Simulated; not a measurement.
# Ca2C: how the settings move a single-point run

How sensitive is a single-point run of Ca2C to its settings? A reference run comes first, then six runs with altered input. The cell is built on a prototype (antifluorite) and needn't be the phase found in nature.

Method: reference: DFT, PBE, plane waves, PAW.

2 further runs of the same task are left out: 2 that didn't finish.

### 1 The system as given

The structure is cubic, space group Fm-3m (No. 225). Conventional cell: a = 6.257 Å, b = 6.257 Å, c = 6.257 Å, α = 90.00°, β = 90.00°, γ = 90.00°. C (site symmetry m-3m) has 8 Ca at 2.71 Å as nearest neighbours. Around Ca (site symmetry -43m) lie 4 C at 2.71 Å.

Coordinates:

```cif
data_structure
_symmetry_space_group_name_H-M 'P 1'
_symmetry_Int_Tables_number 1
_cell_length_a 4.4245
_cell_length_b 4.4245
_cell_length_c 4.4245
_cell_angle_alpha 60.000
_cell_angle_beta 60.000
_cell_angle_gamma 60.000
_cell_volume 61.25
loop_
_atom_site_label
_atom_site_type_symbol
_atom_site_fract_x
_atom_site_fract_y
_atom_site_fract_z
_atom_site_occupancy
C1 C 0.00000 0.00000 0.00000 1
Ca1 Ca 0.25000 0.25000 0.25000 1
Ca2 Ca 0.75000 0.75000 0.75000 1
```

### 2 Reference

File input.yaml:

```yaml
crystal:
  lattice:
    - [0.0, 3.1285803947, 3.1285803947]
    - [3.1285803947, 0.0, 3.1285803947]
    - [3.1285803947, 3.1285803947, 0.0]
  atoms:
    - { symbol: C, position: [0.0, 0.0, 0.0] }
    - { symbol: Ca, position: [0.25, 0.25, 0.25] }
    - { symbol: Ca, position: [0.75, 0.75, 0.75] }
kpoints:
  mp_grid: { grid: [6, 6, 6] }
hamiltonian:
  xc: pbe
scf:
  occupations: { method: fixed }
  n_extra_bands: 4
output:
  forces: true
  stress: true
  eigenvalues: true
```

On the command line:

```bash
$ dft run input.yaml --threads 4 --pin off --max-ram 3686MiB --backend cpu --events-out ev --progress --plain --runs-dir out
```

The main lines of its log:

```text
[...]
Basis set: ecut = 420 eV, 1243 PW (Γ), exchange–correlation on 60×60×60 points (8 copies of the dense FFT grid, shifted against one another)
[...]
k-points: 16 of 216
[...]
SCF iter   1: F=—  HF=-3883.663019 eV  |F-HF|=—  |Δ(HF+E_count)|=         —  Δρ=6.32e-3  dr2=5.46e-2  ethr=1.77e-3  ⟨swp⟩=4.1  Hψ=1250  notcnv=0  defer=21
preconditioner: auto → none  [insulator: Δε(μ)=0.322 eV  Ē_g=5.564 eV  n_scr=14 (ndim 8)  ℏωp=13.4 eV  f_vac=0.000  ε∞_Penn≈6.8]
SCF iter   2: F=—  HF=-3883.670411 eV  |F-HF|=—  |Δ(HF+E_count)|=   7.39e-3  Δρ=8.55e-3  dr2=8.17e-2  ethr=2.27e-4  ⟨swp⟩=2.0  Hψ=481  notcnv=0  defer=29
[...]
SCF iter   5: F=—  HF=-3883.655512 eV  |F-HF|=—  |Δ(HF+E_count)|=   2.57e-6  Δρ=3.79e-5  dr2=5.46e-7  ethr=2.19e-7  ⟨swp⟩=2.0  Hψ=316  notcnv=0  defer=5
SCF iter   6: F=-3883.655512 eV  HF=-3883.655512 eV  |F-HF|=6.46e-8  |Δ(HF+E_count)|=   4.17e-7  Δρ=8.15e-6  dr2=8.29e-8  ethr=4.17e-10  ⟨swp⟩=7.6  Hψ=1578  notcnv=0
[...]
SCF converged after 6 iterations
Free energy (F): -3883.655512 eV
[...]
E sigma→0 (E₀):  -3883.655512 eV
Fermi energy:    7.687517 eV
[...]
  P = ⅓ Tr σ = 0.7184 GPa (7.184 kbar)
[...]
```

Wall time 0.64 s (4 threads of Arm Neoverse N1, shared host); peak memory 0.29 GiB.

### 3 Variant: symmetry.detect false

input.yaml: that of step 2 with these lines changed.

```diff
@@ -9,2 +9,3 @@
     - { symbol: Ca, position: [0.75, 0.75, 0.75] }
+  symmetry: { detect: false }
 kpoints:
```

On the command line:

```bash
$ dft run input.yaml --threads 4 --pin off --max-ram 3686MiB --backend cpu --events-out ev --progress --plain --runs-dir out
```

The program printed:

```text
Warning: RAYON_NUM_THREADS=4 ignored (pool sized by the plan → 4); use --threads N
scf.n_extra_bands = 4 over 12 filled bands (N_el = 24.0): the run solves 16 bands
Engine: dft, aarch64-unknown-linux-gnu
Pseudopotentials: kind: paw
Pseudopotential: C, paw, valence charge 4, recommended cutoff 420 eV (normal), C.paw
Pseudopotential: Ca, paw, valence charge 10, recommended cutoff 420 eV (normal), Ca.paw
Functional definition: PBE
  parameter kappa = 0.804
  parameter beta = 0.06672455060314922
  exchange = pbe_x(kappa = kappa, mu = beta*pi^2/3)
  correlation = pbe_c(beta = beta)
Crystal: 3 atoms, lattice volume = 61.245 Å³
Basis set: ecut = 420 eV, 1243 PW (Γ), exchange–correlation on 60×60×60 points (8 copies of the dense FFT grid, shifted against one another)
Bands: 16, of which v1, the nominal top of the filled ones, is band 12 counted from 1 (11 counted from 0)
Symmetry: 1 space group operations
k-points: 112 of 216 (time reversal used)
Non-local potential: C, projectors of the file, l = 0: 2, l = 1: 2, l = 2: 1
Non-local potential: Ca, projectors of the file, l = 0: 3, l = 1: 2, l = 2: 2
PAW form: soft (Blöchl's): semilocal exchange-correlation on the pseudo side does not see the compensation charge
PAW one-centre angular grid: C, 110 points (default); XC on 64 Gauss nodes
PAW one-centre angular grid: Ca, 110 points (default); XC on 64 Gauss nodes
Initial density: superposition of atomic densities (neutral atoms: chi_scale 0, normalization atom), corrected by the library's trained network
Initial wavefunctions: pseudopotential atomic-orbital guess
Functional: x = pbe(κ = 0.804, μ = 0.2195149727645171), c = pbe(β = 0.06672455060314922)
SCF iter   1: F=—  HF=-3883.663019 eV  |F-HF|=—  |Δ(HF+E_count)|=         —  Δρ=6.34e-3  dr2=5.50e-2  ethr=1.77e-3  ⟨swp⟩=4.1  Hψ=8669  notcnv=0  defer=155
preconditioner: auto → none  [insulator: Δε(μ)=0.325 eV  Ē_g=5.564 eV  n_scr=14 (ndim 8)  ℏωp=13.4 eV  f_vac=0.000  ε∞_Penn≈6.8]
SCF iter   2: F=—  HF=-3883.670645 eV  |F-HF|=—  |Δ(HF+E_count)|=   7.63e-3  Δρ=8.61e-3  dr2=8.30e-2  ethr=2.29e-4  ⟨swp⟩=2.0  Hψ=3361  notcnv=0  defer=215
SCF iter   3: F=—  HF=-3883.655566 eV  |F-HF|=—  |Δ(HF+E_count)|=   1.51e-2  Δρ=1.60e-3  dr2=2.17e-3  ethr=2.29e-4  ⟨swp⟩=2.0  Hψ=2451  notcnv=0  defer=197
SCF iter   4: F=—  HF=-3883.655509 eV  |F-HF|=—  |Δ(HF+E_count)|=   5.65e-5  Δρ=2.52e-4  dr2=6.32e-5  ethr=9.05e-6  ⟨swp⟩=2.0  Hψ=2458  notcnv=0  defer=215
SCF iter   5: F=—  HF=-3883.655512 eV  |F-HF|=—  |Δ(HF+E_count)|=   2.76e-6  Δρ=3.89e-5  dr2=6.75e-7  ethr=2.63e-7  ⟨swp⟩=2.0  Hψ=2223  notcnv=0  defer=31
SCF iter   6: F=-3883.655512 eV  HF=-3883.655512 eV  |F-HF|=7.45e-8  |Δ(HF+E_count)|=   3.90e-7  Δρ=8.74e-6  dr2=9.48e-8  ethr=4.17e-10  ⟨swp⟩=7.7  Hψ=10839  notcnv=0
SCF 1 converged in 6 iterations: F = -3883.655512 eV  dr2 = 9.48e-8
SCF converged after 6 iterations
Free energy (F): -3883.655512 eV
Harris-Foulkes:  -3883.655512 eV  (|F-HF|=7.45e-8)
Internal energy: -3883.655512 eV  (E = F + TS)
E sigma→0 (E₀):  -3883.655512 eV
Fermi energy:    7.687527 eV
--- Per-component energies (eV) ---
  E_band       = -252.818984
  E_kinetic    = 642.334881
  E_local      = -1496.302480  (includes V_loc(G=0)·N_el)
  E_nonlocal   = 154.157316
  E_hartree    = 491.952108
  E_xc         = -322.698493
  E_vxc        = -402.193378  (∫ρ·V_xc dr)
  E_paw        = -1815.151114  (= ΣΔE_a)
  E_vpaw       = -134.719141  (= ΣTr[D̂ρ^β])
  E_aug_tail   = -0.000009  (compensation charges beyond the density's cutoff)
  E_ewald      = -1537.947719
  E_smearing   = -0.000000  (= −TS)
  E_closure    = -0.000000  (closes the sum)
  Σ components = -3883.655512   (vs F -3883.655512, Δ=0.00e0)
--- Forces (eV/Å), atoms counted from 1 ---
  atom   1  C     -0.00001157     0.00000728     0.00000891
  atom   2  Ca     0.00002350    -0.00000944    -0.00002869
  atom   3  Ca    -0.00001194    -0.00000115     0.00001816
  max |Σ_I F_I| component: 3.31e-6 eV/Å
--- Stress (GPa, compression-positive) ---
        0.718482       0.000008      -0.000001
        0.000008       0.718479      -0.000010
       -0.000001      -0.000010       0.718478
  P = ⅓ Tr σ = 0.7185 GPa (7.185 kbar)
--- Band table (eV; the first three rows and the last of 112) ---
  k-point 0: bands = ["-32.6206", "-32.4082", "-13.7871", "-13.7871", "-13.7871", "-13.3526", "-13.3526", "-13.3526", "-0.6806", "6.6251", "6.6251", "6.6251", "8.4936", "9.5548", "9.5549", "13.4842"]
  k-point 1: bands = ["-32.6058", "-32.4219", "-13.7707", "-13.7616", "-13.7616", "-13.3990", "-13.3854", "-13.3854", "-0.5273", "6.1253", "6.7727", "6.7727", "9.5533", "9.7203", "9.7203", "12.4391"]
  k-point 2: bands = ["-32.5659", "-32.4597", "-13.7195", "-13.6894", "-13.6893", "-13.5095", "-13.4722", "-13.4722", "-0.2205", "5.7728", "7.0971", "7.0971", "10.2089", "10.2089", "10.5814", "12.0012"]
  k-point 111: bands = ["-32.5123", "-32.5123", "-13.6397", "-13.6184", "-13.5880", "-13.5880", "-13.5808", "-13.5808", "-0.0681", "5.7472", "7.2779", "7.2779", "10.4047", "10.6754", "10.6754", "11.8417"]
```

Wall time 5.2 s (4 threads of Arm Neoverse N1, shared host); peak memory 0.42 GiB.

Energy and cycle count are those of the reference, so the change (use of symmetry) left the result and the number of cycles as they were.

### 4 Variant: occupations.method fermi_dirac, occupations.width 0.05

input.yaml: that of step 2 with these lines changed.

```diff
@@ -14,3 +14,3 @@
 scf:
-  occupations: { method: fixed }
+  occupations: { method: fermi_dirac, width: 0.05 }
   n_extra_bands: 4
```

On the command line:

```bash
$ dft run input.yaml --threads 4 --pin off --max-ram 3686MiB --backend cpu --events-out ev --progress --plain --runs-dir out
```

The program printed:

```text
Warning: RAYON_NUM_THREADS=4 ignored (pool sized by the plan → 4); use --threads N
scf.n_extra_bands = 4 over 12 filled bands (N_el = 24.0): the run solves 16 bands
[... 9 set-up lines as earlier in the session ...]
Crystal: 3 atoms, lattice volume = 61.245 Å³
Basis set: ecut = 420 eV, 1243 PW (Γ), exchange–correlation on 60×60×60 points (8 copies of the dense FFT grid, shifted against one another)
Bands: 16, of which v1, the nominal top of the filled ones, is band 12 counted from 1 (11 counted from 0)
Symmetry: 48 space group operations
Space group: Fm-3m (ITA 225), of the structure as read, at distance tolerance 3.9e-5 Å
k-points: 16 of 216
[... 8 set-up lines as earlier in the session ...]
SCF iter   1: F=—  HF=-3883.663185 eV  |F-HF|=—  |Δ(HF+E_count)|=         —  Δρ=6.30e-3  dr2=5.43e-2  ethr=1.77e-3  ⟨swp⟩=6.6  Hψ=1540  notcnv=0
preconditioner: auto → none  [insulator: Δε(μ)=0.322 eV  Ē_g=5.564 eV  σ=0.050 eV  W_gap=0.91  n_scr=14 (ndim 8)  ℏωp=13.4 eV  f_vac=0.000  D(μ)=0.08/eV (n_scr^D=0)  ε∞_Penn≈6.8]
SCF iter   2: F=—  HF=-3883.672191 eV  |F-HF|=—  |Δ(HF+E_count)|=   9.01e-3  Δρ=8.99e-3  dr2=9.27e-2  ethr=2.26e-4  ⟨swp⟩=2.0  Hψ=512  notcnv=0
SCF iter   3: F=—  HF=-3883.656405 eV  |F-HF|=—  |Δ(HF+E_count)|=   1.58e-2  Δρ=1.98e-3  dr2=3.60e-3  ethr=2.26e-4  ⟨swp⟩=2.0  Hψ=369  notcnv=0
SCF iter   4: F=—  HF=-3883.656085 eV  |F-HF|=—  |Δ(HF+E_count)|=   3.20e-4  Δρ=1.74e-4  dr2=1.44e-5  ethr=1.50e-5  ⟨swp⟩=2.0  Hψ=314  notcnv=0
SCF iter   5: F=—  HF=-3883.656089 eV  |F-HF|=—  |Δ(HF+E_count)|=   3.43e-6  Δρ=4.59e-5  dr2=6.40e-7  ethr=5.98e-8  ⟨swp⟩=2.0  Hψ=320  notcnv=0
SCF iter   6: F=-3883.656089 eV  HF=-3883.656089 eV  |F-HF|=7.09e-8  |Δ(HF+E_count)|=   5.44e-7  Δρ=1.07e-5  dr2=9.98e-8  ethr=4.17e-10  ⟨swp⟩=5.4  Hψ=1217  notcnv=0
SCF 1 converged in 6 iterations: F = -3883.656089 eV  dr2 = 9.98e-8
SCF converged after 6 iterations
Free energy (F): -3883.656089 eV
Harris-Foulkes:  -3883.656089 eV  (|F-HF|=7.09e-8)
Internal energy: -3883.654037 eV  (E = F + TS)
E sigma→0 (E₀):  -3883.655063 eV
Entropy (-TS):   -0.002052 eV (-0.684 meV/atom)
Fermi energy:    7.824216 eV
--- Per-component energies (eV) ---
  E_band       = -252.853503
  E_kinetic    = 642.325968
  E_local      = -1496.265390  (includes V_loc(G=0)·N_el)
  E_nonlocal   = 154.159089
  E_hartree    = 491.917043
  E_xc         = -322.693027
  E_vxc        = -402.186121  (∫ρ·V_xc dr)
  E_paw        = -1815.149991  (= ΣΔE_a)
  E_vpaw       = -134.717816  (= ΣTr[D̂ρ^β])
  E_aug_tail   = -0.000009  (compensation charges beyond the density's cutoff)
  E_ewald      = -1537.947719
  E_smearing   = -0.002052  (= −TS)
  E_closure    = 0.000000  (closes the sum)
  Σ components = -3883.656089   (vs F -3883.656089, Δ=0.00e0)
--- Forces (eV/Å), atoms counted from 1 ---
  atom   1  C     -0.00000000     0.00000000     0.00000000
  atom   2  Ca    -0.00000000    -0.00000000     0.00000000
  atom   3  Ca    -0.00000000     0.00000000     0.00000000
  max |Σ_I F_I| component: 3.24e-17 eV/Å
--- Stress (GPa, compression-positive) ---
        0.704761       0.000000       0.000000
        0.000000       0.704761      -0.000000
        0.000000      -0.000000       0.704761
  P = ⅓ Tr σ = 0.7048 GPa (7.048 kbar)
--- Band table (eV; the first three rows and the last of 16) ---
  k-point 0: bands = ["-32.6212", "-32.4088", "-13.7877", "-13.7877", "-13.7877", "-13.3532", "-13.3532", "-13.3532", "-0.6849", "6.6222", "6.6222", "6.6222", "8.4925", "9.5545", "9.5545", "13.4818"]
  k-point 1: bands = ["-32.6064", "-32.4225", "-13.7713", "-13.7621", "-13.7621", "-13.3996", "-13.3860", "-13.3860", "-0.5317", "6.1230", "6.7697", "6.7697", "9.5514", "9.7199", "9.7199", "12.4376"]
  k-point 2: bands = ["-32.5665", "-32.4603", "-13.7200", "-13.6899", "-13.6899", "-13.5101", "-13.4728", "-13.4728", "-0.2251", "5.7709", "7.0938", "7.0938", "10.2086", "10.2086", "10.5792", "12.0003"]
  k-point 15: bands = ["-32.5292", "-32.4939", "-13.9766", "-13.9140", "-13.7420", "-13.4457", "-13.2785", "-13.2514", "0.0696", "6.1092", "7.0726", "7.5187", "8.1641", "10.5410", "10.6531", "12.0349"]
```

Wall time 0.63 s (4 threads of Arm Neoverse N1, shared host); peak memory 0.3 GiB.

Changing the smearing leaves the energy as it was (+0.1 meV/atom).

### 5 Variant: xc pbesol

input.yaml: that of step 2 with these lines changed.

```diff
@@ -12,3 +12,3 @@
 hamiltonian:
-  xc: pbe
+  xc: pbesol
 scf:
```

On the command line:

```bash
$ dft run input.yaml --threads 4 --pin off --max-ram 3686MiB --backend cpu --events-out ev --progress --plain --runs-dir out
```

The program printed:

```text
Warning: RAYON_NUM_THREADS=4 ignored (pool sized by the plan → 4); use --threads N
scf.n_extra_bands = 4 over 12 filled bands (N_el = 24.0): the run solves 16 bands
[... 4 set-up lines as earlier in the session ...]
Functional definition: PBEsol
  exchange = pbesol_x
  correlation = pbesol_c
Crystal: 3 atoms, lattice volume = 61.245 Å³
Basis set: ecut = 420 eV, 1243 PW (Γ), exchange–correlation on 60×60×60 points (8 copies of the dense FFT grid, shifted against one another)
Bands: 16, of which v1, the nominal top of the filled ones, is band 12 counted from 1 (11 counted from 0)
[... 2 set-up lines as earlier in the session ...]
k-points: 16 of 216
[... 3 set-up lines as earlier in the session ...]
PAW frozen core: C, regenerated for the run's functional, and the local potential with it (the file was generated under x = pbe(κ = 0.804, μ = 0.2195149727645171), c = pbe(β = 0.06672455060314922))
PAW frozen core: Ca, regenerated for the run's functional, and the local potential with it (the file was generated under x = pbe(κ = 0.804, μ = 0.2195149727645171), c = pbe(β = 0.06672455060314922))
[... 4 set-up lines as earlier in the session ...]
Functional: x = pbesol(κ = 0.804, μ = 0.12345679012345678), c = pbesol(β = 0.046)
SCF iter   1: F=—  HF=-3833.240491 eV  |F-HF|=—  |Δ(HF+E_count)|=         —  Δρ=3.83e-3  dr2=9.41e-3  ethr=1.77e-3  ⟨swp⟩=4.1  Hψ=1247  notcnv=0  defer=21
preconditioner: auto → none  [insulator: Δε(μ)=0.192 eV  Ē_g=5.471 eV  n_scr=14 (ndim 8)  ℏωp=13.4 eV  f_vac=0.000  ε∞_Penn≈7.0]
SCF iter   2: F=—  HF=-3833.239311 eV  |F-HF|=—  |Δ(HF+E_count)|=   1.18e-3  Δρ=1.68e-3  dr2=1.96e-3  ethr=3.92e-5  ⟨swp⟩=3.0  Hψ=598  notcnv=0  defer=29
SCF iter   3: F=—  HF=-3833.240204 eV  |F-HF|=—  |Δ(HF+E_count)|=   8.92e-4  Δρ=2.09e-3  dr2=5.07e-3  ethr=8.16e-6  ⟨swp⟩=2.2  Hψ=358  notcnv=0  defer=29  recentre
SCF iter   4: F=—  HF=-3833.239267 eV  |F-HF|=—  |Δ(HF+E_count)|=   9.37e-4  Δρ=2.75e-4  dr2=3.42e-5  ethr=8.16e-6  ⟨swp⟩=2.1  Hψ=356  notcnv=0  defer=29
SCF iter   5: F=—  HF=-3833.239275 eV  |F-HF|=—  |Δ(HF+E_count)|=   8.70e-6  Δρ=7.89e-5  dr2=8.71e-6  ethr=1.43e-7  ⟨swp⟩=2.1  Hψ=322  notcnv=0  defer=6
SCF iter   6: F=—  HF=-3833.239274 eV  |F-HF|=—  |Δ(HF+E_count)|=   1.51e-6  Δρ=1.12e-5  dr2=1.24e-7  ethr=3.63e-8  ⟨swp⟩=2.0  Hψ=315  notcnv=0  defer=6
SCF iter   7: F=-3833.239274 eV  HF=-3833.239274 eV  |F-HF|=3.86e-9  |Δ(HF+E_count)|=   1.95e-8  Δρ=2.31e-6  dr2=5.77e-9  ethr=4.17e-10  ⟨swp⟩=6.5  Hψ=1294  notcnv=0
SCF 1 converged in 7 iterations: F = -3833.239274 eV  dr2 = 5.77e-9
SCF converged after 7 iterations
Free energy (F): -3833.239274 eV
Harris-Foulkes:  -3833.239274 eV  (|F-HF|=3.86e-9)
Internal energy: -3833.239274 eV  (E = F + TS)
E sigma→0 (E₀):  -3833.239274 eV
Fermi energy:    7.567282 eV
--- Per-component energies (eV) ---
  E_band       = -253.094626
  E_kinetic    = 640.818229
  E_local      = -1495.896115  (includes V_loc(G=0)·N_el)
  E_nonlocal   = 156.124423
  E_hartree    = 490.230521
  E_xc         = -318.733480
  E_vxc        = -399.233133  (∫ρ·V_xc dr)
  E_paw        = -1768.093812  (= ΣΔE_a)
  E_vpaw       = -135.368168  (= ΣTr[D̂ρ^β])
  E_aug_tail   = -0.000008  (compensation charges beyond the density's cutoff)
  E_ewald      = -1537.947719
  E_core_change = 0.258689  (= ΣΔE_core)
  E_smearing   = -0.000000  (= −TS)
  E_closure    = -0.000000  (closes the sum)
  Σ components = -3833.239274   (vs F -3833.239274, Δ=0.00e0)
--- Forces (eV/Å), atoms counted from 1 ---
  atom   1  C     -0.00000000     0.00000000    -0.00000000
  atom   2  Ca     0.00000000     0.00000000     0.00000000
  atom   3  Ca     0.00000000    -0.00000000     0.00000000
  max |Σ_I F_I| component: 5.55e-17 eV/Å
--- Stress (GPa, compression-positive) ---
       -1.374116       0.000000       0.000000
       -0.000000      -1.374116       0.000000
       -0.000000       0.000000      -1.374116
  P = ⅓ Tr σ = -1.3741 GPa (-13.741 kbar)
--- Band table (eV; the first three rows and the last of 16) ---
  k-point 0: bands = ["-32.5187", "-32.3006", "-13.7714", "-13.7714", "-13.7714", "-13.3266", "-13.3266", "-13.3266", "-0.7668", "6.4969", "6.4969", "6.4969", "8.3561", "9.3989", "9.3989", "13.3760"]
  k-point 1: bands = ["-32.5035", "-32.3147", "-13.7548", "-13.7453", "-13.7453", "-13.3744", "-13.3603", "-13.3603", "-0.6091", "5.9902", "6.6454", "6.6454", "9.4218", "9.5661", "9.5661", "12.3254"]
  k-point 2: bands = ["-32.4625", "-32.3535", "-13.7026", "-13.6715", "-13.6715", "-13.4878", "-13.4493", "-13.4493", "-0.2930", "5.6318", "6.9719", "6.9719", "10.0600", "10.0600", "10.4588", "11.8525"]
  k-point 15: bands = ["-32.4242", "-32.3879", "-13.9655", "-13.9012", "-13.7250", "-13.4215", "-13.2502", "-13.2224", "0.0107", "5.9612", "6.9402", "7.3964", "8.0324", "10.3875", "10.5053", "11.9127"]
```

Wall time 0.71 s (4 threads of Arm Neoverse N1, shared host); peak memory 0.3 GiB.

A change of functional puts the total energy on another scale; the pressure goes from 0.7 to -1.4 GPa. At this fixed cell a lower pressure means that this functional prefers a smaller volume than the reference.

[end of part 1 of 2]
